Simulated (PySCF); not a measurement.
# SiSe (SMILES [Si][Se]) at CCSD(T)/STO-6G

Aim: the energy change on altering one bond length of SiSe at CCSD(T)/STO-6G, from 2 runs. Input form: a Python script.

The calculation is run with PySCF 2.14.0.

7 further runs of the same task are left out: 7 set aside as unsound or not needed.

**1. The structure to begin with**

SiSe has 2 atoms, charge 0, and is taken as a singlet. As SMILES, `[Si][Se]`. The shape is that of a PBE0-D4/def2-TZVP optimisation.

Bond lengths: Si1–Se2 2.062 Å.

**2. The energy at CCSD(T)/STO-6G**

Input file input.py:

```python
from pyscf import gto, cc

mol = gto.Mole()
mol.atom = '''
Si       0.000000       0.000000       0.031440
Se       0.000000       0.000000       2.093090
'''
mol.verbose = 3
mol.basis = 'sto-6g'
mol.max_memory = 1860
mol.build()

hf = mol.RHF()
hf.conv_tol = 1e-10
hf.kernel()
if not hf.converged:
    hf = hf.newton().run(hf.mo_coeff, hf.mo_occ)

mycc = cc.CCSD(hf, frozen=14)
mycc.kernel()
e_t = mycc.ccsd_t()
e_tot = mycc.e_tot + e_t
print('E = %.10f Eh' % e_tot)
```

Started as:

```console
$ OMP_NUM_THREADS=1 python input.py
```

The program printed:

```text
converged SCF energy = -2675.56123185861
E(CCSD) = -2675.641348792048  E_corr = -0.08011693344183961
CCSD(T) correction = -0.00903382007250507
E = -2675.6503826121 Eh
```

Run time: 1.4 s. Hardware: 1 thread of Arm Neoverse V1, shared host; peak memory 0.12 GiB.

**3. The distorted shape**

Input file job.py:

```python
from pyscf import gto, scf, cc

mol = gto.Mole()
mol.atom = '''
Si     0.000000     0.000000    -0.719816
Se     0.000000     0.000000     3.955367
'''
mol.basis = 'sto-6g'
mol.charge = 0
mol.spin = 0
mol.verbose = 3
mol.max_memory = 1860
mol.unit = 'bohr'
mol.build()

calc0 = scf.RHF(mol)
calc0.conv_tol = 1e-10
calc0.kernel()
if not calc0.converged:
    calc0 = calc0.newton().run(calc0.mo_coeff, calc0.mo_occ)

mycc = cc.CCSD(calc0, frozen=14)
mycc.kernel()
e_t = mycc.ccsd_t()
energy = mycc.e_tot + e_t
print('E(%s) = %.9f' % ('CCSD(T)', energy))
```

Started as:

```console
$ OMP_NUM_THREADS=1 python job.py
```

The program printed:

```text
converged SCF energy = -2675.46788905683
E(CCSD) = -2675.567251184115  E_corr = -0.09936212728813226
CCSD(T) correction = -0.0238171039110431
E(CCSD(T)) = -2675.591068288
```

Run time: 1.4 s. Hardware: 1 thread of Arm Neoverse V1, shared host; peak memory 0.1 GiB.

**4. Summary of results**

Level: CCSD(T)/STO-6G, 14 core orbitals frozen.

| quantity | value |
| --- | --- |
| first shape: total energy | -2675.65038 Eh |
| first shape: dipole moment (Hartree–Fock density) | 3.62 D |
| first shape: HOMO energy (Hartree–Fock orbitals) | -6.50 eV |
| first shape: LUMO energy (Hartree–Fock orbitals) | 5.44 eV |
| first shape: HOMO–LUMO gap (Hartree–Fock orbitals) | 11.94 eV |
| first shape: correlation energy (14 core orbitals frozen) | -89.2 mEh |
| first shape: (T) correction | -9.03 mEh |
| first shape: T1 diagnostic | 0.027 |
| distorted shape: total energy | -2675.59107 Eh |
| distorted shape: dipole moment (Hartree–Fock density) | 5.69 D |
| distorted shape: HOMO energy (Hartree–Fock orbitals) | -4.65 eV |
| distorted shape: LUMO energy (Hartree–Fock orbitals) | 4.22 eV |
| distorted shape: HOMO–LUMO gap (Hartree–Fock orbitals) | 8.87 eV |
| distorted shape: correlation energy (14 core orbitals frozen) | -123.2 mEh |
| distorted shape: (T) correction | -23.82 mEh |
| distorted shape: T1 diagnostic | 0.064 |
| energy change with the Si1–Se2 bond stretched from 2.062 to 2.474 Å | 1.614 eV |

What this shows: With the Si1–Se2 bond stretched from 2.062 to 2.474 Å the energy rises by 1.61 eV (156 kJ/mol). The first shape isn't relaxed at this level, so the change isn't measured from a minimum. The minimal basis adds a large error of its own. The T1 diagnostic (first shape) of 0.027 is above the customary mark for such species, so a single reference may not serve. The triples (first shape) make up 10.1 % of the correlation energy. The T1 diagnostic (distorted shape) of 0.064 is above the customary mark for such species, so a single reference may not serve. The triples (distorted shape) make up 19.3 % of the correlation energy.
